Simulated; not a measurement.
# HgO3: a trial structure relaxed, part 3 of 4

Aim: relax HgO3 from this start, AlF3 type (R-3c, No. 167), and see where it ends.

DFT PBE, scalar-relativistic, plane waves, PAW.

**4. Full relaxation (candidate A)**

input.yaml

```yaml
crystal:
  lattice:
    - [2.287772132, 1.3208458562, 5.3702418645]
    - [-2.287772132, 1.3208458562, 5.3702418645]
    - [0.0, -2.6416917125, 5.3702418645]
  atoms:
    - { symbol: Hg, position: [0.0, 0.0, 0.0] }
    - { symbol: Hg, position: [0.5, 0.5, 0.5] }
    - { symbol: O, position: [0.5135402215, 0.9864597785, 0.25] }
    - { symbol: O, position: [0.25, 0.5135402215, 0.9864597785] }
    - { symbol: O, position: [0.9864597785, 0.25, 0.5135402215] }
    - { symbol: O, position: [0.4864597785, 0.0135402215, 0.75] }
    - { symbol: O, position: [0.75, 0.4864597785, 0.0135402215] }
    - { symbol: O, position: [0.0135402215, 0.75, 0.4864597785] }
basis:
  ecutwfc: 420
kpoints:
  mp_grid: { grid: [12, 12, 12] }
hamiltonian:
  xc: pbe
scf:
  occupations: { method: gaussian, width: 0.1 }
output:
  forces: true
  stress: true
  eigenvalues: true
relax:
  adjacent_minimum: "off"
  f_tol: 0.01
  max_steps: 80
  cell: { stress_tol: 0.05 }
```

Launch:

```sh
dft run input.yaml --threads 1 --pin off --max-ram 2560MiB --backend cpu --events-out ev --progress --plain --runs-dir out
```

The log of the run:

```text
Warning: RAYON_NUM_THREADS=1 ignored (pool sized by the plan → 1); use --threads N
Engine: dft, aarch64-unknown-linux-gnu
Pseudopotentials: kind: paw
Pseudopotential: Hg, paw, valence charge 20, recommended cutoff 420 eV (normal), Hg.paw
Pseudopotential: O, paw, valence charge 6, recommended cutoff 420 eV (normal), O.paw
Functional definition: PBE
  parameter kappa = 0.804
  parameter beta = 0.06672455060314922
  exchange = pbe_x(kappa = kappa, mu = beta*pi^2/3)
  correlation = pbe_c(beta = beta)
Crystal: 8 atoms, lattice volume = 97.367 Å³
Basis set: ecut = 420 eV, 1889 PW (Γ), exchange–correlation on 90×90×90 points (8 copies of the dense FFT grid, shifted against one another)
Bands: 46, of which v1, the nominal top of the filled ones, is band 38 counted from 1 (37 counted from 0)
Symmetry: 12 space group operations
Space group: R-3c (ITA 167), of the structure as read, at distance tolerance 4.6e-5 Å
k-points: 189 of 1728
Non-local potential: Hg, projectors of the file, l = 0: 3, l = 1: 2, l = 2: 2, l = 3: 1
Non-local potential: O, projectors of the file, l = 0: 2, l = 1: 2, l = 2: 1
PAW form: soft (Blöchl's): semilocal exchange-correlation on the pseudo side does not see the compensation charge
PAW one-centre angular grid: Hg, 590 points (default); XC on 64 Gauss nodes
PAW one-centre angular grid: O, 110 points (default); XC on 64 Gauss nodes
Initial density: superposition of atomic densities (neutral atoms: chi_scale 0, normalization atom), corrected by the library's trained network
Initial wavefunctions: pseudopotential atomic-orbital guess
Functional: x = pbe(κ = 0.804, μ = 0.2195149727645171), c = pbe(β = 0.06672455060314922)
SCF iter   1: F=—  HF=-31009.596053 eV  |F-HF|=—  |Δ(HF+E_count)|=         —  Δρ=8.27e-3  dr2=1.93e-2  ethr=1.77e-3  ⟨swp⟩=5.7  Hψ=31237  notcnv=0
preconditioner: auto → LDOS  [metal: Δε(μ)=0.002 eV  Ē_g=11.018 eV  σ=0.100 eV  W_gap=0.01  n_scr=28 (ndim 8)  ℏωp=29.1 eV  f_vac=0.043  D(μ)=5.84/eV (n_scr^D=64)  β→1.0]
SCF iter   2: F=—  HF=-31009.594710 eV  |F-HF|=—  |Δ(HF+E_count)|=   1.34e-3  Δρ=2.93e-3  dr2=2.81e-3  ethr=2.53e-5  ⟨swp⟩=2.0  Hψ=15883  notcnv=0  defer=1
SCF iter   3: F=—  HF=-31009.593878 eV  |F-HF|=—  |Δ(HF+E_count)|=   8.32e-4  Δρ=4.00e-4  dr2=7.62e-5  ethr=3.70e-6  ⟨swp⟩=2.0  Hψ=13607  notcnv=0  defer=1
SCF iter   4: F=—  HF=-31009.593869 eV  |F-HF|=—  |Δ(HF+E_count)|=   9.25e-6  Δρ=9.45e-5  dr2=3.88e-6  ethr=1.00e-7  ⟨swp⟩=2.0  Hψ=13986  notcnv=0  defer=1
SCF iter   5: F=—  HF=-31009.593870 eV  |F-HF|=—  |Δ(HF+E_count)|=   1.13e-6  Δρ=1.29e-5  dr2=1.02e-7  ethr=5.11e-9  ⟨swp⟩=2.0  Hψ=11117  notcnv=0  defer=1
SCF iter   6: F=-31009.593870 eV  HF=-31009.593870 eV  |F-HF|=4.22e-9  |Δ(HF+E_count)|=   9.19e-8  Δρ=3.37e-6  dr2=4.86e-9  ethr=1.32e-10  ⟨swp⟩=8.1  Hψ=31603  notcnv=0
SCF 1 converged in 6 iterations: F = -31009.593870 eV  dr2 = 4.86e-9
relax step   1: F+E_penalty+E_count = -31009.59387000 eV  Δ(F+E_penalty+E_count) = +0.000e0 eV  max|allowed force component| = 1.682e-2 eV/Å  Δτ_max = 0.0000 Å  P = +0.092 GPa  Ω = 97.367 Å³  (6 SCF iters, dr2 threshold 1.00e-7 eV, accepted)
Crystal: 8 atoms, lattice volume = 97.432 Å³
Basis set: ecut = 420 eV, 1901 PW (Γ), exchange–correlation on 90×90×90 points (8 copies of the dense FFT grid, shifted against one another)
Initial density: handed on by an earlier stage of this run
Initial wavefunctions: those handed on with the density
iter 1 solved again at ethr=1.30e-7 eV; its pass at ethr=3.10e-3 eV (dr2=9.88e-5 eV) is discarded
SCF iter   1: F=—  HF=-31009.593669 eV  |F-HF|=—  |Δ(HF+E_count)|=         —  Δρ=3.59e-4  dr2=1.03e-4  ethr=1.30e-7  ⟨swp⟩=2.0  Hψ=32736  notcnv=0
preconditioner: auto → LDOS  [metal: Δε(μ)=0.005 eV  Ē_g=11.010 eV  σ=0.100 eV  W_gap=0.03  n_scr=28 (ndim 8)  ℏωp=29.1 eV  f_vac=0.048  D(μ)=5.70/eV (n_scr^D=58)  β→1.0]
SCF iter   2: F=—  HF=-31009.593654 eV  |F-HF|=—  |Δ(HF+E_count)|=   1.51e-5  Δρ=1.29e-4  dr2=6.21e-6  ethr=1.30e-7  ⟨swp⟩=2.3  Hψ=12863  notcnv=0
SCF iter   3: F=—  HF=-31009.593649 eV  |F-HF|=—  |Δ(HF+E_count)|=   4.97e-6  Δρ=3.26e-5  dr2=6.48e-7  ethr=8.17e-9  ⟨swp⟩=2.0  Hψ=15506  notcnv=0
SCF iter   4: F=-31009.593649 eV  HF=-31009.593649 eV  |F-HF|=4.38e-9  |Δ(HF+E_count)|=   1.54e-7  Δρ=5.01e-6  dr2=1.16e-8  ethr=8.53e-11  ⟨swp⟩=2.1  Hψ=34665  notcnv=0
SCF 2 converged in 4 iterations: F = -31009.593649 eV  dr2 = 1.16e-8
relax step   2: F+E_penalty+E_count = -31009.59364921 eV  Δ(F+E_penalty+E_count) = +2.208e-4 eV  max|allowed force component| = 1.589e-2 eV/Å  Δτ_max = 0.0006 Å  P = +0.026 GPa  Ω = 97.432 Å³  energy of the carried Pulay correction = -3.202e-4 eV  (4 SCF iters, dr2 threshold 6.48e-8 eV, accepted)
Crystal: 8 atoms, lattice volume = 97.538 Å³
Basis set: ecut = 420 eV, 1903 PW (Γ), exchange–correlation on 90×90×90 points (8 copies of the dense FFT grid, shifted against one another)
iter 1 solved again at ethr=9.93e-6 eV; its pass at ethr=3.10e-3 eV (dr2=7.54e-3 eV) is discarded
SCF iter   1: F=—  HF=-31009.594894 eV  |F-HF|=—  |Δ(HF+E_count)|=         —  Δρ=3.16e-3  dr2=7.56e-3  ethr=9.93e-6  ⟨swp⟩=2.7  Hψ=33448  notcnv=0
preconditioner: auto → LDOS  [metal: Δε(μ)=0.005 eV  Ē_g=10.995 eV  σ=0.100 eV  W_gap=0.03  n_scr=28 (ndim 8)  ℏωp=29.1 eV  f_vac=0.048  D(μ)=5.64/eV (n_scr^D=58)  β→1.0]
SCF iter   2: F=—  HF=-31009.593552 eV  |F-HF|=—  |Δ(HF+E_count)|=   1.34e-3  Δρ=1.28e-3  dr2=6.25e-4  ethr=9.93e-6  ⟨swp⟩=2.3  Hψ=13370  notcnv=0
SCF iter   3: F=—  HF=-31009.593398 eV  |F-HF|=—  |Δ(HF+E_count)|=   1.54e-4  Δρ=2.70e-4  dr2=4.71e-5  ethr=8.22e-7  ⟨swp⟩=2.0  Hψ=14775  notcnv=0
SCF iter   4: F=—  HF=-31009.593374 eV  |F-HF|=—  |Δ(HF+E_count)|=   2.40e-5  Δρ=3.61e-5  dr2=5.81e-7  ethr=6.20e-8  ⟨swp⟩=2.5  Hψ=15071  notcnv=0
SCF iter   5: F=—  HF=-31009.593379 eV  |F-HF|=—  |Δ(HF+E_count)|=   4.75e-6  Δρ=5.82e-6  dr2=1.46e-8  ethr=2.81e-11  ⟨swp⟩=3.8  Hψ=40241  notcnv=0
SCF iter   6: F=-31009.593379 eV  HF=-31009.593379 eV  |F-HF|=2.84e-10  |Δ(HF+E_count)|=   1.97e-8  Δρ=1.07e-6  dr2=6.02e-10  ethr=1.92e-11  ⟨swp⟩=2.0  Hψ=29677  notcnv=0
SCF 3 converged in 6 iterations: F = -31009.593379 eV  dr2 = 6.02e-10
relax step   3: F+E_penalty+E_count = -31009.59337881 eV  Δ(F+E_penalty+E_count) = +2.704e-4 eV  max|allowed force component| = 6.444e-3 eV/Å  Δτ_max = 0.0062 Å  P = +0.067 GPa  Ω = 97.538 Å³  energy of the carried Pulay correction = -8.462e-4 eV  (6 SCF iters, dr2 threshold 2.14e-8 eV, accepted)
Crystal: 8 atoms, lattice volume = 97.565 Å³
iter 1 solved again at ethr=5.11e-7 eV; its pass at ethr=3.10e-3 eV (dr2=3.88e-4 eV) is discarded
SCF iter   1: F=—  HF=-31009.593360 eV  |F-HF|=—  |Δ(HF+E_count)|=         —  Δρ=7.16e-4  dr2=3.76e-4  ethr=5.11e-7  ⟨swp⟩=2.9  Hψ=35821  notcnv=0
preconditioner: auto → LDOS  [metal: Δε(μ)=0.009 eV  Ē_g=10.986 eV  σ=0.100 eV  W_gap=0.05  n_scr=28 (ndim 8)  ℏωp=29.1 eV  f_vac=0.048  D(μ)=5.63/eV (n_scr^D=58)  β→1.0]
SCF iter   2: F=—  HF=-31009.593295 eV  |F-HF|=—  |Δ(HF+E_count)|=   6.44e-5  Δρ=2.99e-4  dr2=3.43e-5  ethr=4.95e-7  ⟨swp⟩=2.5  Hψ=14010  notcnv=0
SCF iter   3: F=—  HF=-31009.593288 eV  |F-HF|=—  |Δ(HF+E_count)|=   7.05e-6  Δρ=5.60e-5  dr2=2.03e-6  ethr=4.51e-8  ⟨swp⟩=2.0  Hψ=14397  notcnv=0
SCF iter   4: F=—  HF=-31009.593285 eV  |F-HF|=—  |Δ(HF+E_count)|=   3.02e-6  Δρ=6.79e-6  dr2=1.81e-8  ethr=2.67e-9  ⟨swp⟩=2.2  Hψ=12909  notcnv=0
SCF iter   5: F=-31009.593285 eV  HF=-31009.593285 eV  |F-HF|=7.35e-10  |Δ(HF+E_count)|=   7.64e-9  Δρ=1.17e-6  dr2=5.36e-10  ethr=2.07e-11  ⟨swp⟩=4.1  Hψ=26672  notcnv=0
SCF 4 converged in 5 iterations: F = -31009.593285 eV  dr2 = 5.36e-10
relax step   4: F+E_penalty+E_count = -31009.59328518 eV  Δ(F+E_penalty+E_count) = +9.363e-5 eV  max|allowed force component| = 1.686e-4 eV/Å  Δτ_max = 0.0015 Å  P = -0.011 GPa  Ω = 97.565 Å³  energy of the carried Pulay correction = -9.787e-4 eV  (5 SCF iters, dr2 threshold 1.58e-8 eV, accepted)
Initial wavefunctions: pseudopotential atomic-orbital guess (no wavefunctions were taken with the density)
iter 1 solved again at ethr=1.24e-7 eV; its pass at ethr=3.10e-3 eV (dr2=9.44e-5 eV) is discarded
SCF iter   1: F=—  HF=-31009.594346 eV  |F-HF|=—  |Δ(HF+E_count)|=         —  Δρ=1.17e-4  dr2=4.06e-7  ethr=1.24e-7  ⟨swp⟩=3.0  Hψ=54435  notcnv=0
preconditioner: auto → LDOS  [metal: Δε(μ)=0.008 eV  Ē_g=10.988 eV  σ=0.100 eV  W_gap=0.04  n_scr=28 (ndim 8)  ℏωp=29.1 eV  f_vac=0.048  D(μ)=5.63/eV (n_scr^D=58)  β→1.0]
SCF iter   2: F=—  HF=-31009.594630 eV  |F-HF|=—  |Δ(HF+E_count)|=   2.84e-4  Δρ=8.72e-6  dr2=3.71e-8  ethr=5.34e-10  ⟨swp⟩=2.0  Hψ=14381  notcnv=0
SCF iter   3: F=—  HF=-31009.594630 eV  |F-HF|=—  |Δ(HF+E_count)|=   1.10e-8  Δρ=1.38e-6  dr2=7.19e-10  ethr=4.89e-11  ⟨swp⟩=2.1  Hψ=14291  notcnv=0
SCF iter   4: F=—  HF=-31009.594630 eV  |F-HF|=—  |Δ(HF+E_count)|=   2.67e-9  Δρ=4.30e-7  dr2=9.15e-11  ethr=1.00e-12  ⟨swp⟩=5.6  Hψ=33202  notcnv=0
SCF iter   5: F=-31009.594630 eV  HF=-31009.594630 eV  |F-HF|=3.64e-12  |Δ(HF+E_count)|=  2.18e-11  Δρ=8.13e-8  dr2=2.95e-12  ethr=1.00e-12  ⟨swp⟩=4.0  Hψ=27898  notcnv=0
SCF 5 converged in 5 iterations: F = -31009.594630 eV  dr2 = 2.95e-12
relax step   5: F+E_penalty+E_count = -31009.59462954 eV  Δ(F+E_penalty+E_count) = -1.344e-3 eV  max|allowed force component| = 3.280e-4 eV/Å  Δτ_max = 0.0000 Å  P = +0.007 GPa  Ω = 97.565 Å³  stress off target by 1.30e-1 GPa  SCF on the basis re-selected at this cell (its energy is not comparable with the rows above)  (5 SCF iters)
basis re-selected at this cell: Δ(F+E_penalty+E_count) = -1.344e-3 eV, ΔP = +0.019 GPa vs the last step (what re-selecting the basis moved, of the pressure what is left beyond the Pulay correction that the steps carried, after the strain that the cell walked since its last selection, with what the two solves' SCF thresholds leave and, on support functions, any second-order correction that the steps lacked; it is no measure of the basis error at this ecutwfc). This SCF's stress stands 1.30e-1 GPa from its target on what of the cell is left free (relax.cell.stress_tol is 5.00e-2 GPa) and its largest allowed force component is 3.28e-4 eV/Å (relax.f_tol is 1.00e-2 eV/Å): not within both, so this SCF does not close the relaxation
Crystal: 8 atoms, lattice volume = 97.633 Å³
iter 1 solved again at ethr=5.31e-7 eV; its pass at ethr=3.10e-3 eV (dr2=4.04e-4 eV) is discarded
SCF iter   1: F=—  HF=-31009.594053 eV  |F-HF|=—  |Δ(HF+E_count)|=         —  Δρ=7.89e-4  dr2=3.85e-4  ethr=5.31e-7  ⟨swp⟩=3.0  Hψ=40553  notcnv=0
preconditioner: auto → LDOS  [metal: Δε(μ)=0.003 eV  Ē_g=10.982 eV  σ=0.100 eV  W_gap=0.02  n_scr=28 (ndim 8)  ℏωp=29.1 eV  f_vac=0.049  D(μ)=5.58/eV (n_scr^D=58)  β→1.0]
SCF iter   2: F=—  HF=-31009.594007 eV  |F-HF|=—  |Δ(HF+E_count)|=   4.59e-5  Δρ=3.64e-4  dr2=5.74e-5  ethr=5.07e-7  ⟨swp⟩=2.1  Hψ=13082  notcnv=0
SCF iter   3: F=—  HF=-31009.593991 eV  |F-HF|=—  |Δ(HF+E_count)|=   1.65e-5  Δρ=6.07e-5  dr2=2.59e-6  ethr=7.55e-8  ⟨swp⟩=2.3  Hψ=14328  notcnv=0
SCF iter   4: F=—  HF=-31009.594108 eV  |F-HF|=—  |Δ(HF+E_count)|=   1.17e-4  Δρ=9.09e-6  dr2=3.36e-8  ethr=5.55e-11  ⟨swp⟩=3.5  Hψ=39973  notcnv=0
SCF iter   5: F=-31009.594108 eV  HF=-31009.594108 eV  |F-HF|=1.18e-9  |Δ(HF+E_count)|=   1.41e-8  Δρ=1.42e-6  dr2=1.30e-9  ethr=4.42e-11  ⟨swp⟩=2.0  Hψ=27018  notcnv=0
SCF 6 converged in 5 iterations: F = -31009.594108 eV  dr2 = 1.30e-9
relax step   6: F+E_penalty+E_count = -31009.59410809 eV  Δ(F+E_penalty+E_count) = +5.215e-4 eV  max|allowed force component| = 4.242e-3 eV/Å  Δτ_max = 0.0001 Å  P = +0.037 GPa  Ω = 97.633 Å³  energy of the carried Pulay correction = -6.312e-4 eV  (5 SCF iters, dr2 threshold 4.22e-8 eV, accepted)
Crystal: 8 atoms, lattice volume = 97.645 Å³
iter 1 solved again at ethr=6.13e-8 eV; its pass at ethr=3.10e-3 eV (dr2=4.66e-5 eV) is discarded
SCF iter   1: F=—  HF=-31009.594051 eV  |F-HF|=—  |Δ(HF+E_count)|=         —  Δρ=3.31e-4  dr2=4.88e-5  ethr=6.13e-8  ⟨swp⟩=2.1  Hψ=35018  notcnv=0
preconditioner: auto → LDOS  [metal: Δε(μ)=0.005 eV  Ē_g=10.979 eV  σ=0.100 eV  W_gap=0.03  n_scr=28 (ndim 8)  ℏωp=29.1 eV  f_vac=0.049  D(μ)=5.59/eV (n_scr^D=58)  β→1.0]
SCF iter   2: F=—  HF=-31009.594049 eV  |F-HF|=—  |Δ(HF+E_count)|=   2.80e-6  Δρ=7.16e-5  dr2=1.33e-6  ethr=6.13e-8  ⟨swp⟩=2.0  Hψ=11196  notcnv=0
SCF iter   3: F=—  HF=-31009.594165 eV  |F-HF|=—  |Δ(HF+E_count)|=   1.16e-4  Δρ=1.23e-5  dr2=6.52e-8  ethr=1.75e-9  ⟨swp⟩=2.0  Hψ=15324  notcnv=0
SCF iter   4: F=-31009.594165 eV  HF=-31009.594165 eV  |F-HF|=1.27e-9  |Δ(HF+E_count)|=   9.08e-9  Δρ=2.30e-6  dr2=2.63e-9  ethr=1.50e-11  ⟨swp⟩=4.1  Hψ=28343  notcnv=0
SCF 7 converged in 4 iterations: F = -31009.594165 eV  dr2 = 2.63e-9
relax step   7: F+E_penalty+E_count = -31009.59416451 eV  Δ(F+E_penalty+E_count) = -5.642e-5 eV  max|allowed force component| = 1.927e-4 eV/Å  Δτ_max = 0.0009 Å  P = +0.006 GPa  Ω = 97.645 Å³  energy of the carried Pulay correction = -6.158e-4 eV  (4 SCF iters, dr2 threshold 1.14e-8 eV, accepted)
iter 1 solved again at ethr=1.22e-7 eV; its pass at ethr=3.10e-3 eV (dr2=9.28e-5 eV) is discarded
SCF iter   1: F=—  HF=-31009.594474 eV  |F-HF|=—  |Δ(HF+E_count)|=         —  Δρ=1.22e-4  dr2=3.60e-7  ethr=1.22e-7  ⟨swp⟩=3.0  Hψ=54428  notcnv=0
preconditioner: auto → LDOS  [metal: Δε(μ)=0.005 eV  Ē_g=10.978 eV  σ=0.100 eV  W_gap=0.03  n_scr=28 (ndim 8)  ℏωp=29.1 eV  f_vac=0.049  D(μ)=5.59/eV (n_scr^D=58)  β→1.0]
SCF iter   2: F=—  HF=-31009.594816 eV  |F-HF|=—  |Δ(HF+E_count)|=   3.42e-4  Δρ=5.69e-6  dr2=1.45e-8  ethr=4.74e-10  ⟨swp⟩=2.0  Hψ=14376  notcnv=0
SCF iter   3: F=—  HF=-31009.594816 eV  |F-HF|=—  |Δ(HF+E_count)|=   1.67e-9  Δρ=1.48e-6  dr2=5.76e-10  ethr=1.91e-11  ⟨swp⟩=2.0  Hψ=14368  notcnv=0
SCF iter   4: F=-31009.594816 eV  HF=-31009.594816 eV  |F-HF|=1.82e-11  |Δ(HF+E_count)|=  1.64e-10  Δρ=1.51e-7  dr2=7.35e-12  ethr=1.00e-12  ⟨swp⟩=5.6  Hψ=32795  notcnv=0
SCF 8 converged in 4 iterations: F = -31009.594816 eV  dr2 = 7.35e-12
relax step   8: F+E_penalty+E_count = -31009.59481554 eV  Δ(F+E_penalty+E_count) = -6.510e-4 eV  max|allowed force component| = 4.109e-4 eV/Å  Δτ_max = 0.0000 Å  P = +0.011 GPa  Ω = 97.645 Å³  stress off target by 4.01e-2 GPa  SCF on the basis re-selected at this cell (its energy is not comparable with the rows above)  (4 SCF iters)
basis re-selected at this cell: Δ(F+E_penalty+E_count) = -6.510e-4 eV, ΔP = +0.006 GPa vs the last step (what re-selecting the basis moved, of the pressure what is left beyond the Pulay correction that the steps carried, after the strain that the cell walked since its last selection, with what the two solves' SCF thresholds leave and, on support functions, any second-order correction that the steps lacked; it is no measure of the basis error at this ecutwfc). This SCF's stress stands 4.01e-2 GPa from its target on what of the cell is left free (relax.cell.stress_tol is 5.00e-2 GPa) and its largest allowed force component is 4.11e-4 eV/Å (relax.f_tol is 1.00e-2 eV/Å): within both
SCF converged after 4 iterations
Free energy (F): -31009.594816 eV
Harris-Foulkes:  -31009.594816 eV  (|F-HF|=1.82e-11)
Internal energy: -31009.566864 eV  (E = F + TS)
E sigma→0 (E₀):  -31009.580840 eV
Entropy (-TS):   -0.027951 eV (-3.494 meV/atom)
Fermi energy:    8.514477 eV
--- Per-component energies (eV) ---
  E_band       = -972.102074
  E_kinetic    = 2218.454895
  E_local      = -7375.671227  (includes V_loc(G=0)·N_el)
  E_nonlocal   = 435.195257
  E_hartree    = 2949.549474
  E_xc         = -872.226361
  E_vxc        = -1074.547409  (∫ρ·V_xc dr)
  E_paw        = -20822.372696  (= ΣΔE_a)
  E_vpaw       = -1074.647518  (= ΣTr[D̂ρ^β])
  E_aug_tail   = 0.014909  (compensation charges beyond the density's cutoff)
  E_ewald      = -7542.511115
  E_smearing   = -0.027951  (= −TS)
  E_closure    = -0.000000  (closes the sum)
  Σ components = -31009.594816   (vs F -31009.594816, Δ=0.00e0)
--- Forces (eV/Å), atoms counted from 1 ---
  atom   1  Hg     0.00000000     0.00000000    -0.00000000
  atom   2  Hg     0.00000000    -0.00000000     0.00000000
  atom   3  O     -0.00041093     0.00000000     0.00000000
  atom   4  O      0.00020546    -0.00035587    -0.00000000
  atom   5  O      0.00020546     0.00035587     0.00000000
  atom   6  O      0.00041093    -0.00000000     0.00000000
  atom   7  O     -0.00020546     0.00035587     0.00000000
  atom   8  O     -0.00020546    -0.00035587    -0.00000000
  max |Σ_I F_I| component: 1.85e-17 eV/Å
--- Stress (GPa, compression-positive) ---
       -0.002889      -0.000000       0.000000
       -0.000000      -0.002889      -0.000000
        0.000000      -0.000000       0.040109
  P = ⅓ Tr σ = 0.0114 GPa (0.114 kbar)
--- Band table (eV; the first three rows and the last of 189) ---
  k-point 0: bands = ["-106.0133", "-106.0132", "-54.4792", "-54.4759", "-54.4115", "-54.4115", "-54.4101", "-54.4101", "-10.4969", "-9.7077", "-8.2531", "-8.2531", "-7.7705", "-7.7705", "0.6007", "0.6007", "1.4086", "1.7079", "1.7079", "1.9578", "2.5937", "2.5937", "2.7208", "3.1918", "3.1918", "3.6038", "3.7412", "4.2976", "4.2976", "5.8382", "6.8149", "6.8149", "7.3546", "7.3546", "7.4387", "7.5554", "8.8827", "8.8827", "9.0006", "9.0006", "9.8874", "9.8874", "11.6376", "15.6229", "18.0014", "19.6160"]
  k-point 1: bands = ["-106.0133", "-106.0132", "-54.4791", "-54.4760", "-54.4115", "-54.4114", "-54.4102", "-54.4102", "-10.4644", "-9.7098", "-8.2511", "-8.2492", "-7.8110", "-7.7906", "0.6357", "0.6526", "1.4448", "1.6758", "1.7120", "1.9727", "2.5658", "2.5736", "2.6604", "2.9664", "3.0985", "3.6669", "3.7900", "4.5032", "4.5468", "5.7571", "6.7840", "6.8627", "7.2961", "7.3487", "7.4761", "7.6043", "8.6382", "8.7902", "9.0411", "9.0715", "9.7668", "9.8627", "11.8400", "15.5428", "18.1193", "19.3796"]
  k-point 2: bands = ["-106.0133", "-106.0132", "-54.4790", "-54.4761", "-54.4114", "-54.4114", "-54.4102", "-54.4102", "-10.3708", "-9.7137", "-8.2463", "-8.2426", "-7.9198", "-7.8494", "0.7365", "0.7905", "1.5418", "1.5930", "1.7215", "2.0096", "2.4404", "2.5191", "2.5222", "2.7974", "2.8693", "3.6159", "4.0235", "4.8767", "5.0883", "5.5905", "6.7082", "6.9828", "7.1024", "7.3377", "7.5802", "7.6901", "8.2251", "8.6318", "9.0479", "9.1524", "9.4514", "9.7881", "12.3035", "15.3323", "18.4268", "18.9284"]
  k-point 188: bands = ["-106.0132", "-106.0132", "-54.4776", "-54.4776", "-54.4108", "-54.4108", "-54.4108", "-54.4108", "-10.1232", "-10.1232", "-8.0227", "-8.0227", "-8.0227", "-8.0227", "1.4256", "1.4256", "1.4256", "1.4256", "1.8779", "1.8779", "2.2130", "2.2130", "2.2130", "2.2130", "2.8477", "2.8477", "4.8160", "4.8160", "6.1214", "6.1214", "6.1214", "6.1214", "7.4471", "7.4471", "7.7894", "7.7894", "7.7894", "7.7894", "9.5535", "9.5535", "9.5535", "9.5535", "13.5719", "13.5719", "19.7630", "19.7630"]
--- Relaxed structure (6 steps of the walk, 6 accepted, 2 SCFs on fresh bases) ---
  F+E_penalty+E_count = -31009.59481554 eV   max|allowed force component| = 4.109e-4 eV/Å   (the final SCF, on the basis selected at the relaxed cell)
  cell:  # Å, volume = 97.6454 Å³
    - [2.28408910962842, 1.3187194622802922, 5.40300168362447]
    - [-2.28408910962842, 1.3187194622802922, 5.40300168362447]
    - [-2.4367469058010028e-33, -2.637438924610889, 5.4030016836121915]
  atoms:
    - { symbol: Hg, position: [-5.3622021583635304e-20, -6.2308431822068375e-21, 5.985286476596086e-20] }
    - { symbol: Hg, position: [0.5000000000000001, 0.5000000000000001, 0.5000000000000001] }
    - { symbol: O, position: [0.5122305598868244, 0.9877694401131758, 0.24999999999999994] }
    - { symbol: O, position: [0.25000000000000006, 0.5122305598868243, 0.9877694401131758] }
    - { symbol: O, position: [0.9877694401131758, 0.25000000000000006, 0.5122305598868242] }
    - { symbol: O, position: [0.48776944011317575, 0.01223055988682431, 0.75] }
    - { symbol: O, position: [0.7500000000000001, 0.4877694401131758, 0.012230559886824144] }
    - { symbol: O, position: [0.012230559886824366, 0.75, 0.4877694401131757] }
```

Run time: 6.7 min. Hardware: 1 thread of Arm Neoverse V1, shared host; peak memory 0.83 GiB.

The steps of the relaxation:

| step | energy from step 1 (eV/cell) | largest force component (eV/Å) | pressure (GPa) | volume (Å³) |
| --- | --- | --- | --- | --- |
| 1 | 0.0000 | 0.0168 | 0.09 | 97.37 |
| 2 | 0.0002 | 0.0159 | 0.03 | 97.43 |
| 3 | 0.0005 | 0.0064 | 0.07 | 97.54 |
| 4 | 0.0006 | 0.0002 | -0.01 | 97.57 |
| 5 | -0.0008 | 0.0003 | 0.01 | 97.57 |
| 6 | -0.0002 | 0.0042 | 0.04 | 97.63 |
| 7 | -0.0003 | 0.0002 | 0.01 | 97.65 |
| 8 | -0.0009 | 0.0004 | 0.01 | 97.65 |

Step 1 is the start. Steps 5, 8 each repeat the geometry before them on a plane-wave basis chosen anew, so the energy can jump there without any move.

Lengths and angles in the start's conventional setting:

|  | before | after | change |
| --- | --- | --- | --- |
| a (Å) | 4.576 | 4.568 | -0.2 % |
| b (Å) | 4.576 | 4.568 | -0.2 % |
| c (Å) | 16.111 | 16.209 | +0.6 % |
| volume (Å³/atom) | 12.17 | 12.21 | +0.3 % |
| shortest distance (Å) | 2.089 | 2.075 | -0.7 % |
| space group (0.01 Å) | R-3c | R-3c | same |

The run keeps the 12 symmetry operations of the start, so it could not have lowered the symmetry.

[end of part 3 of 4]
